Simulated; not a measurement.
# GaGe4: what a guessed cell relaxes into, part 2 of 3

The task: take a trial cell of GaGe4 to zero force and stress.

DFT PBE, scalar-relativistic, plane waves, PAW. The steps go on from the part before.

**3. A loose first relaxation**

input.yaml reads:

```yaml
crystal:
  lattice:
    - [4.15777518, 0.0, 0.0]
    - [-2.07888759, 3.60073893, 0.0]
    - [0.0, 0.0, 19.0]
  atoms:
    - { symbol: Ga, position: [0.0, 0.0, 0.5] }
    - { symbol: Ge, position: [0.33333333, 0.66666667, 0.38705534] }
    - { symbol: Ge, position: [0.66666667, 0.33333333, 0.38705534] }
    - { symbol: Ge, position: [0.33333333, 0.66666667, 0.61294466] }
    - { symbol: Ge, position: [0.66666667, 0.33333333, 0.61294466] }
  periodic: [true, true, false]
basis:
  ecutwfc: 420
kpoints:
  mp_grid: { grid: [6, 6, 1] }
hamiltonian:
  xc: pbe
scf:
  occupations: { method: gaussian, width: 0.1 }
  lower_state_search: "off"
output:
  forces: true
  stress: true
  eigenvalues: true
relax:
  adjacent_minimum: "off"
  f_tol: 0.04
  max_steps: 70
  cell: { stress_2d_tol: 0.16 }
```

Launch:

```
> dft run input.yaml --threads 1 --pin off --max-ram 2048MiB --backend cpu --events-out ev --progress --plain --runs-dir out
```

Output:

```text
Warning: crystal.periodic: the lattice vector that does not repeat stood 0.000° off the slab's normal, 19.000 Å along it as the deck builds it. The run solves the slab on a vector along the normal, 32.384 Å long, with every atom where it was (on the deck's vector they left 14.71 Å outside them, and the widest stretch free of ions among them is 2.15 Å). A fractional position that the run reports is one of the run's cell, which starts as this one, and not of the deck's: it goes into a deck with that cell's vectors. The slab on that cell runs as it stands in a deck that lists each atom with its symbol and moment, types crystal.periodic and leaves out crystal.checkpoint, crystal.saddle_side, crystal.structure_sha256, crystal.space_group, crystal.setting, crystal.reduce_to_primitive, crystal.supercell, crystal.defects and each atom's wyckoff. Where those keys changed the vectors of the plane, lay the indices of each lattice_plane and lattice_line anew on these rows. Along the normal they count this vector already. An outside_sphere can name other atoms there (type this run's as sites). In the order of the run's atom list the slab is: crystal.lattice: [[4.15777518, 0.0, 0.0], [-2.07888759, 3.60073893, 0.0], [0.0, -0.0, 32.38379416]]; position: [0.0, 0.0, 0.2933566077236949]; position: [0.33333333, 0.66666667, 0.22709048308748273]; position: [0.6666666699999999, 0.33333333, 0.22709048308748273]; position: [0.33333333, 0.66666667, 0.35962273235990705]; position: [0.6666666699999999, 0.33333333, 0.35962273235990705];
Warning: RAYON_NUM_THREADS=1 ignored (pool sized by the plan → 1); use --threads N
crystal.periodic: the lattice vector that does not repeat stood 0.000° off the slab's normal, 19.000 Å along it as the deck builds it. The run solves the slab on a vector along the normal, 32.384 Å long, with every atom where it was (on the deck's vector they left 14.71 Å outside them, and the widest stretch free of ions among them is 2.15 Å). A fractional position that the run reports is one of the run's cell, which starts as this one, and not of the deck's: it goes into a deck with that cell's vectors. The slab on that cell runs as it stands in a deck that lists each atom with its symbol and moment, types crystal.periodic and leaves out crystal.checkpoint, crystal.saddle_side, crystal.structure_sha256, crystal.space_group, crystal.setting, crystal.reduce_to_primitive, crystal.supercell, crystal.defects and each atom's wyckoff. Where those keys changed the vectors of the plane, lay the indices of each lattice_plane and lattice_line anew on these rows. Along the normal they count this vector already. An outside_sphere can name other atoms there (type this run's as sites). In the order of the run's atom list the slab is: crystal.lattice: [[4.15777518, 0.0, 0.0], [-2.07888759, 3.60073893, 0.0], [0.0, -0.0, 32.38379416]]; position: [0.0, 0.0, 0.2933566077236949]; position: [0.33333333, 0.66666667, 0.22709048308748273]; position: [0.6666666699999999, 0.33333333, 0.22709048308748273]; position: [0.33333333, 0.66666667, 0.35962273235990705]; position: [0.6666666699999999, 0.33333333, 0.35962273235990705];
Engine: dft, aarch64-unknown-linux-gnu
Pseudopotentials: kind: paw
Pseudopotential: Ga, paw, valence charge 13, recommended cutoff 420 eV (normal), Ga.paw
Pseudopotential: Ge, paw, valence charge 14, recommended cutoff 420 eV (normal), Ge.paw
Functional definition: PBE
  parameter kappa = 0.804
  parameter beta = 0.06672455060314922
  exchange = pbe_x(kappa = kappa, mu = beta*pi^2/3)
  correlation = pbe_c(beta = beta)
Crystal: 5 atoms, lattice volume = 484.820 Å³
Basis set: ecut = 420 eV, 9379 PW (Γ), exchange–correlation on 60×60×450 points (8 copies of the dense FFT grid, shifted against one another)
Bands: 42, of which v1, the nominal top of the filled ones, is band 35 counted from 1 (34 counted from 0)
Symmetry: 24 space group operations
Space group: P6/mmm (ITA 191), of the structure as read, at distance tolerance 7.9e-5 Å
k-points: 7 of 36
Non-local potential: Ga, projectors of the file, l = 0: 2, l = 1: 2, l = 2: 3, l = 3: 1
Non-local potential: Ge, projectors of the file, l = 0: 2, l = 1: 2, l = 2: 3, l = 3: 1
PAW form: soft (Blöchl's): semilocal exchange-correlation on the pseudo side does not see the compensation charge
PAW one-centre angular grid: Ga, 590 points (default); XC on 64 Gauss nodes
PAW one-centre angular grid: Ge, 590 points (default); XC on 64 Gauss nodes
Initial density: superposition of atomic densities (neutral atoms: chi_scale 0, normalization atom), corrected by the library's trained network
Initial wavefunctions: pseudopotential atomic-orbital guess
Functional: x = pbe(κ = 0.804, μ = 0.2195149727645171), c = pbe(β = 0.06672455060314922)
SCF iter   1: F=—  HF=-20960.582840 eV  |F-HF|=—  |Δ(HF+E_count)|=         —  Δρ=1.37e-3  dr2=3.78e-2  ethr=1.77e-3  ⟨swp⟩=8.9  Hψ=1324  notcnv=0
preconditioner: auto → LDOS  [insulator: Δε(μ)=0.169 eV  Ē_g=20.782 eV  σ=0.100 eV  W_gap=0.63  n_scr=74 (ndim 8)  ℏωp=14.0 eV  f_vac=0.738  D(μ)=3.64/eV (n_scr^D=12)  ε∞_Penn≈1.5  β→1.0]
SCF iter   2: F=—  HF=-20960.572464 eV  |F-HF|=—  |Δ(HF+E_count)|=   1.04e-2  Δρ=1.01e-3  dr2=4.10e-3  ethr=5.47e-5  ⟨swp⟩=3.0  Hψ=671  notcnv=0  defer=12
SCF iter   3: F=—  HF=-20960.572337 eV  |F-HF|=—  |Δ(HF+E_count)|=   1.28e-4  Δρ=5.87e-4  dr2=2.00e-3  ethr=5.94e-6  ⟨swp⟩=3.0  Hψ=614  notcnv=0  defer=12
SCF iter   4: F=—  HF=-20960.571256 eV  |F-HF|=—  |Δ(HF+E_count)|=   1.08e-3  Δρ=1.87e-4  dr2=6.92e-4  ethr=2.90e-6  ⟨swp⟩=4.0  Hψ=630  notcnv=0  defer=12
SCF iter   5: F=—  HF=-20960.571122 eV  |F-HF|=—  |Δ(HF+E_count)|=   1.34e-4  Δρ=7.25e-5  dr2=6.28e-5  ethr=1.00e-6  ⟨swp⟩=3.1  Hψ=578  notcnv=0  defer=12
SCF iter   6: F=—  HF=-20960.571030 eV  |F-HF|=—  |Δ(HF+E_count)|=   9.21e-5  Δρ=2.64e-5  dr2=8.54e-6  ethr=9.10e-8  ⟨swp⟩=2.1  Hψ=418  notcnv=0  defer=11
SCF iter   7: F=—  HF=-20960.571030 eV  |F-HF|=—  |Δ(HF+E_count)|=   1.55e-7  Δρ=1.25e-5  dr2=1.53e-6  ethr=1.24e-8  ⟨swp⟩=3.7  Hψ=698  notcnv=0  defer=10
SCF iter   8: F=—  HF=-20960.571030 eV  |F-HF|=—  |Δ(HF+E_count)|=   4.73e-8  Δρ=4.91e-6  dr2=1.73e-7  ethr=2.21e-9  ⟨swp⟩=2.3  Hψ=528  notcnv=0  defer=10
SCF iter   9: F=-20960.571030 eV  HF=-20960.571030 eV  |F-HF|=7.31e-9  |Δ(HF+E_count)|=   1.68e-7  Δρ=2.20e-6  dr2=1.62e-8  ethr=1.45e-10  ⟨swp⟩=16.3  Hψ=1538  notcnv=0
SCF 1 converged in 9 iterations: F = -20960.571030 eV  dr2 = 1.62e-8
relax step   1: F+E_penalty+E_count = -20960.57103025 eV  Δ(F+E_penalty+E_count) = +0.000e0 eV  max|allowed force component| = 2.442e-2 eV/Å  Δτ_max = 0.0000 Å  P = +2.904 N/m  Ω = 484.820 Å³  fix = [c, alpha, beta]  reactions: c +0.000 N/m  (9 SCF iters, dr2 threshold 1.00e-7 eV, accepted)
Crystal: 5 atoms, lattice volume = 496.212 Å³
Basis set: ecut = 420 eV, 9571 PW (Γ), exchange–correlation on 60×60×450 points (8 copies of the dense FFT grid, shifted against one another)
Initial density: handed on by an earlier stage of this run
Initial wavefunctions: those handed on with the density
iter 1 solved again at ethr=4.51e-6 eV; its pass at ethr=3.10e-3 eV (dr2=3.11e-3 eV) is discarded
SCF iter   1: F=—  HF=-20960.613210 eV  |F-HF|=—  |Δ(HF+E_count)|=         —  Δρ=6.17e-4  dr2=3.28e-3  ethr=4.51e-6  ⟨swp⟩=3.0  Hψ=1689  notcnv=0
preconditioner: auto → LDOS  [insulator: Δε(μ)=0.173 eV  Ē_g=20.721 eV  σ=0.100 eV  W_gap=0.64  n_scr=74 (ndim 8)  ℏωp=13.8 eV  f_vac=0.737  D(μ)=3.64/eV (n_scr^D=10)  ε∞_Penn≈1.4  β→1.0]
SCF iter   2: F=—  HF=-20960.612194 eV  |F-HF|=—  |Δ(HF+E_count)|=   1.02e-3  Δρ=1.91e-4  dr2=1.45e-4  ethr=4.51e-6  ⟨swp⟩=2.1  Hψ=372  notcnv=0
SCF iter   3: F=—  HF=-20960.612228 eV  |F-HF|=—  |Δ(HF+E_count)|=   3.40e-5  Δρ=6.59e-5  dr2=5.37e-5  ethr=2.11e-7  ⟨swp⟩=3.9  Hψ=657  notcnv=0
SCF iter   4: F=—  HF=-20960.612222 eV  |F-HF|=—  |Δ(HF+E_count)|=   5.66e-6  Δρ=2.66e-5  dr2=4.19e-6  ethr=7.79e-8  ⟨swp⟩=3.1  Hψ=626  notcnv=0
SCF iter   5: F=—  HF=-20960.612223 eV  |F-HF|=—  |Δ(HF+E_count)|=   1.35e-7  Δρ=1.46e-5  dr2=1.31e-6  ethr=7.25e-10  ⟨swp⟩=13.0  Hψ=1768  notcnv=0
SCF iter   6: F=-20960.612222 eV  HF=-20960.612222 eV  |F-HF|=2.21e-8  |Δ(HF+E_count)|=   3.58e-7  Δρ=4.30e-6  dr2=1.69e-7  ethr=7.25e-10  ⟨swp⟩=7.1  Hψ=1182  notcnv=0
SCF 2 converged in 6 iterations: F = -20960.612222 eV  dr2 = 1.69e-7
relax step   2: F+E_penalty+E_count = -20960.61222219 eV  Δ(F+E_penalty+E_count) = -4.119e-2 eV  max|allowed force component| = 4.603e-3 eV/Å  Δτ_max = 0.0013 Å  P = +0.938 N/m  Ω = 496.212 Å³  energy of the carried Pulay correction = -4.594e-4 eV  fix = [c, alpha, beta]  reactions: c +0.000 N/m  (6 SCF iters, dr2 threshold 5.00e-7 eV, accepted)
Crystal: 5 atoms, lattice volume = 501.908 Å³
Basis set: ecut = 420 eV, 9739 PW (Γ), exchange–correlation on 60×60×450 points (8 copies of the dense FFT grid, shifted against one another)
iter 1 solved again at ethr=8.63e-7 eV; its pass at ethr=3.10e-3 eV (dr2=5.95e-4 eV) is discarded
SCF iter   1: F=—  HF=-20960.617913 eV  |F-HF|=—  |Δ(HF+E_count)|=         —  Δρ=3.21e-4  dr2=6.33e-4  ethr=8.63e-7  ⟨swp⟩=3.6  Hψ=1661  notcnv=0
preconditioner: auto → LDOS  [insulator: Δε(μ)=0.177 eV  Ē_g=20.690 eV  σ=0.100 eV  W_gap=0.66  n_scr=74 (ndim 8)  ℏωp=13.8 eV  f_vac=0.737  D(μ)=3.84/eV (n_scr^D=12)  ε∞_Penn≈1.4  β→1.0]
SCF iter   2: F=—  HF=-20960.617740 eV  |F-HF|=—  |Δ(HF+E_count)|=   1.73e-4  Δρ=8.19e-5  dr2=2.09e-5  ethr=8.63e-7  ⟨swp⟩=2.0  Hψ=363  notcnv=0
SCF iter   3: F=—  HF=-20960.617649 eV  |F-HF|=—  |Δ(HF+E_count)|=   9.10e-5  Δρ=1.66e-5  dr2=3.32e-6  ethr=3.04e-8  ⟨swp⟩=3.6  Hψ=596  notcnv=0
SCF iter   4: F=—  HF=-20960.617650 eV  |F-HF|=—  |Δ(HF+E_count)|=   1.90e-6  Δρ=1.21e-5  dr2=4.72e-7  ethr=7.25e-10  ⟨swp⟩=8.4  Hψ=1817  notcnv=0
SCF iter   5: F=-20960.617650 eV  HF=-20960.617650 eV  |F-HF|=1.43e-7  |Δ(HF+E_count)|=   1.56e-7  Δρ=4.92e-6  dr2=1.46e-7  ethr=6.84e-10  ⟨swp⟩=6.6  Hψ=1232  notcnv=0
SCF 3 converged in 5 iterations: F = -20960.617650 eV  dr2 = 1.46e-7
relax step   3: F+E_penalty+E_count = -20960.61765014 eV  Δ(F+E_penalty+E_count) = -5.428e-3 eV  max|allowed force component| = 2.448e-3 eV/Å  Δτ_max = 0.0051 Å  P = +0.128 N/m  Ω = 501.908 Å³  energy of the carried Pulay correction = -6.851e-4 eV  fix = [c, alpha, beta]  reactions: c +0.000 N/m  (5 SCF iters, dr2 threshold 5.00e-7 eV, accepted)
Initial wavefunctions: pseudopotential atomic-orbital guess (no wavefunctions were taken with the density)
iter 1 solved again at ethr=4.80e-7 eV; its pass at ethr=3.10e-3 eV (dr2=3.31e-4 eV) is discarded
SCF iter   1: F=—  HF=-20960.577990 eV  |F-HF|=—  |Δ(HF+E_count)|=         —  Δρ=5.45e-4  dr2=6.29e-5  ethr=4.80e-7  ⟨swp⟩=5.0  Hψ=2317  notcnv=0
preconditioner: auto → LDOS  [insulator: Δε(μ)=0.181 eV  Ē_g=20.682 eV  σ=0.100 eV  W_gap=0.66  n_scr=74 (ndim 8)  ℏωp=13.8 eV  f_vac=0.737  D(μ)=3.88/eV (n_scr^D=12)  ε∞_Penn≈1.4  β→1.0]
SCF iter   2: F=—  HF=-20960.618511 eV  |F-HF|=—  |Δ(HF+E_count)|=   4.05e-2  Δρ=2.53e-5  dr2=2.37e-5  ethr=9.12e-8  ⟨swp⟩=4.1  Hψ=503  notcnv=0
SCF iter   3: F=—  HF=-20960.618253 eV  |F-HF|=—  |Δ(HF+E_count)|=   2.58e-4  Δρ=2.34e-5  dr2=4.19e-6  ethr=3.44e-8  ⟨swp⟩=2.0  Hψ=358  notcnv=0
SCF iter   4: F=—  HF=-20960.618364 eV  |F-HF|=—  |Δ(HF+E_count)|=   1.10e-4  Δρ=3.14e-6  dr2=7.67e-8  ethr=6.07e-9  ⟨swp⟩=3.0  Hψ=441  notcnv=0
SCF iter   5: F=—  HF=-20960.618364 eV  |F-HF|=—  |Δ(HF+E_count)|=   9.67e-7  Δρ=1.61e-6  dr2=1.06e-8  ethr=1.11e-10  ⟨swp⟩=3.0  Hψ=611  notcnv=0
SCF iter   6: F=—  HF=-20960.618365 eV  |F-HF|=—  |Δ(HF+E_count)|=   1.87e-7  Δρ=3.68e-7  dr2=9.70e-10  ethr=1.54e-11  ⟨swp⟩=3.0  Hψ=609  notcnv=0
SCF iter   7: F=—  HF=-20960.618365 eV  |F-HF|=—  |Δ(HF+E_count)|=   3.22e-8  Δρ=1.22e-7  dr2=3.76e-10  ethr=1.00e-12  ⟨swp⟩=11.9  Hψ=1498  notcnv=0
SCF iter   8: F=-20960.618365 eV  HF=-20960.618365 eV  |F-HF|=1.13e-8  |Δ(HF+E_count)|=   9.58e-9  Δρ=5.01e-8  dr2=5.30e-11  ethr=1.00e-12  ⟨swp⟩=5.7  Hψ=950  notcnv=0
SCF 4 converged in 8 iterations: F = -20960.618365 eV  dr2 = 5.30e-11
relax step   4: F+E_penalty+E_count = -20960.61836470 eV  Δ(F+E_penalty+E_count) = -7.146e-4 eV  max|allowed force component| = 2.466e-3 eV/Å  Δτ_max = 0.0000 Å  P = +0.131 N/m  Ω = 501.908 Å³  fix = [c, alpha, beta]  reactions: c +0.000 N/m  stress off target by 1.31e-1 N/m on what of the cell is left free  SCF on the basis re-selected at this cell (its energy is not comparable with the rows above)  (8 SCF iters)
basis re-selected at this cell: Δ(F+E_penalty+E_count) = -7.146e-4 eV, ΔP = +0.003 N/m vs the last step (what re-selecting the basis moved, of the pressure what is left beyond the Pulay correction that the steps carried, after the strain that the cell walked since its last selection, with what the two solves' SCF thresholds leave and, on support functions, any second-order correction that the steps lacked; it is no measure of the basis error at this ecutwfc). This SCF's stress stands 1.31e-1 N/m from its target on what of the cell is left free (relax.cell.stress_2d_tol is 1.60e-1 N/m) and its largest allowed force component is 2.47e-3 eV/Å (relax.f_tol is 4.00e-2 eV/Å): within both
SCF converged after 8 iterations
Free energy (F): -20960.618365 eV
Harris-Foulkes:  -20960.618365 eV  (|F-HF|=1.13e-8)
Internal energy: -20960.598963 eV  (E = F + TS)
E sigma→0 (E₀):  -20960.608664 eV
Entropy (-TS):   -0.019402 eV (-3.880 meV/atom)
Fermi energy:    -4.403358 eV
--- Per-component energies (eV) ---
  E_band       = -1544.544989
  E_kinetic    = 553.633068
  E_local      = -173577.967289  (includes V_loc(G=0)·N_el)
  E_nonlocal   = 2088.671841
  E_hartree    = 85672.451485
  E_xc         = -368.768717
  E_vxc        = -312.097215  (∫ρ·V_xc dr)
  E_paw        = -10056.283933  (= ΣΔE_a)
  E_vpaw       = -1641.687669  (= ΣTr[D̂ρ^β])
  E_aug_tail   = 0.001159  (compensation charges beyond the density's cutoff)
  E_ewald      = 74727.663423
  E_smearing   = -0.019402  (= −TS)
  E_closure    = 0.000000  (closes the sum)
  Σ components = -20960.618365   (vs F -20960.618365, Δ=0.00e0)
--- Forces (eV/Å), atoms counted from 1 ---
  atom   1  Ga     0.00000000     0.00000000     0.00000000
  atom   2  Ge    -0.00000000     0.00000000    -0.00246637
  atom   3  Ge     0.00000000    -0.00000000    -0.00246637
  atom   4  Ge     0.00000000     0.00000000     0.00246637
  atom   5  Ge    -0.00000000    -0.00000000     0.00246637
  max |Σ_I F_I| component: 4.63e-18 eV/Å
--- 2D stress c σ (N/m, compression-positive) ---
        0.130744       0.000000       0.000000
        0.000000       0.130744       0.000000
        0.000000       0.000000       0.000000
  P = ½ c Tr σ = 0.1307 N/m
--- Band table (eV; the first three rows and the last of 7) ---
  k-point 0: bands = ["-29.3817", "-29.3807", "-29.3478", "-29.3478", "-29.3478", "-29.3478", "-29.3189", "-29.3189", "-29.3184", "-29.3184", "-29.2156", "-29.2156", "-29.2156", "-29.2156", "-29.1983", "-29.1983", "-29.1982", "-29.1982", "-29.1745", "-29.1736", "-19.1583", "-19.1583", "-19.1447", "-19.1447", "-19.1401", "-16.3520", "-16.0041", "-10.3827", "-7.0884", "-6.5957", "-6.3998", "-6.1177", "-6.1177", "-5.9934", "-5.9934", "-4.5453", "-3.0241", "-3.0241", "-1.6554 (-1.6553°)", "-1.6554 (-1.6553°)", "-1.0597", "-0.6086"]
  k-point 1: bands = ["-29.3904", "-29.3897", "-29.3774", "-29.3773", "-29.3648", "-29.3644", "-29.3220", "-29.3215", "-29.3135", "-29.3131", "-29.2047", "-29.2044", "-29.1958", "-29.1955", "-29.1954", "-29.1953", "-29.1829", "-29.1829", "-29.1669", "-29.1661", "-19.1593", "-19.1552", "-19.1496", "-19.1454", "-19.1383", "-16.0683", "-15.7238", "-10.1752", "-8.9790", "-8.8088", "-6.7966", "-6.6945", "-6.4533", "-5.4550", "-4.2757", "-3.9819", "-2.1938", "-2.1588", "-2.0668", "-1.3861 (-1.3861°)", "-0.6158", "-0.3223"]
  k-point 2: bands = ["-29.4247", "-29.4245", "-29.4172", "-29.4172", "-29.3645", "-29.3639", "-29.3277", "-29.3273", "-29.3005", "-29.3000", "-29.2194", "-29.2191", "-29.1927", "-29.1918", "-29.1899", "-29.1898", "-29.1369", "-29.1369", "-29.1324", "-29.1320", "-19.1616", "-19.1586", "-19.1488", "-19.1469", "-19.1346", "-15.2454", "-14.9230", "-11.4774", "-11.1217", "-9.4147", "-7.4313", "-7.1037", "-6.4271", "-5.9753", "-4.6631", "-3.8334", "-2.6024", "-2.1647", "-1.4661", "-0.7793", "-0.0419", "0.6794"]
  k-point 6: bands = ["-29.4787", "-29.4786", "-29.3820", "-29.3820", "-29.3817", "-29.3817", "-29.3368", "-29.3362", "-29.2601", "-29.2601", "-29.2598", "-29.2598", "-29.1820", "-29.1819", "-29.1732", "-29.1732", "-29.1725", "-29.1725", "-29.0722", "-29.0722", "-19.1561", "-19.1561", "-19.1535", "-19.1535", "-19.1325", "-13.4279", "-13.4279", "-13.1920", "-13.1920", "-10.6469", "-9.1325", "-6.6242", "-6.0394", "-6.0394", "-4.0374", "-4.0374", "-1.6188", "-0.7080", "-0.7080", "-0.0918", "-0.0918", "0.2391"]
  ° read free of the cell's end (the report's vacuum.weakly_bound_levels)
--- Relaxed structure (3 steps of the walk, 3 accepted, 1 SCFs on fresh bases) ---
  F+E_penalty+E_count = -20960.61836470 eV   max|allowed force component| = 2.466e-3 eV/Å   (the final SCF, on the basis selected at the relaxed cell)
  cell:  # Å, volume = 501.9075 Å³
    - [4.2304121453397645, -2.1745367499531808e-33, 0.0]
    - [-2.1152060726698823, 3.6636443863424635, 0.0]
    - [0.0, 0.0, 32.38379416]
  atoms:
    - { symbol: Ga, position: [5.707400959817578e-35, 1.0697415069893708e-35, 0.29335660772369493] }
    - { symbol: Ge, position: [0.33333333333333326, 0.6666666666666666, 0.22720755809021653] }
    - { symbol: Ge, position: [0.6666666666666666, 0.3333333333333333, 0.22720755809021653] }
    - { symbol: Ge, position: [0.33333333333333326, 0.6666666666666666, 0.35950565735717327] }
    - { symbol: Ge, position: [0.6666666666666666, 0.3333333333333333, 0.35950565735717327] }
```

Wall time 45 s (1 thread of Arm Neoverse V1, shared host); peak memory 0.67 GiB.

Step by step:

```
step  energy from step 1 (eV/cell)  largest force component (eV/Å)  area (Å²)
   1                        0.0000                          0.0244     14.971
   2                       -0.0412                          0.0046     15.323
   3                       -0.0466                          0.0024     15.499
   4                       -0.0473                          0.0025     15.499
```

Step 1 is the start. The plane-wave basis is chosen anew at step 4, where the geometry repeats and the energy can jump. The program itself set the box along c to 32.4 Å, to cut off the images.

```
                                                 before            after
                                 a (Å)            4.158            4.230
                                 b (Å)            4.158            4.230
                                 γ (°)            120.0            120.0
                        area (Å²/atom)             2.99             3.10
thickness between outermost nuclei (Å)             4.29             4.28
                 shortest distance (Å)            2.400            2.442
                           layer group  p6/mmm (No. 80)  p6/mmm (No. 80)
```

(Continued in part 3 of 3.)
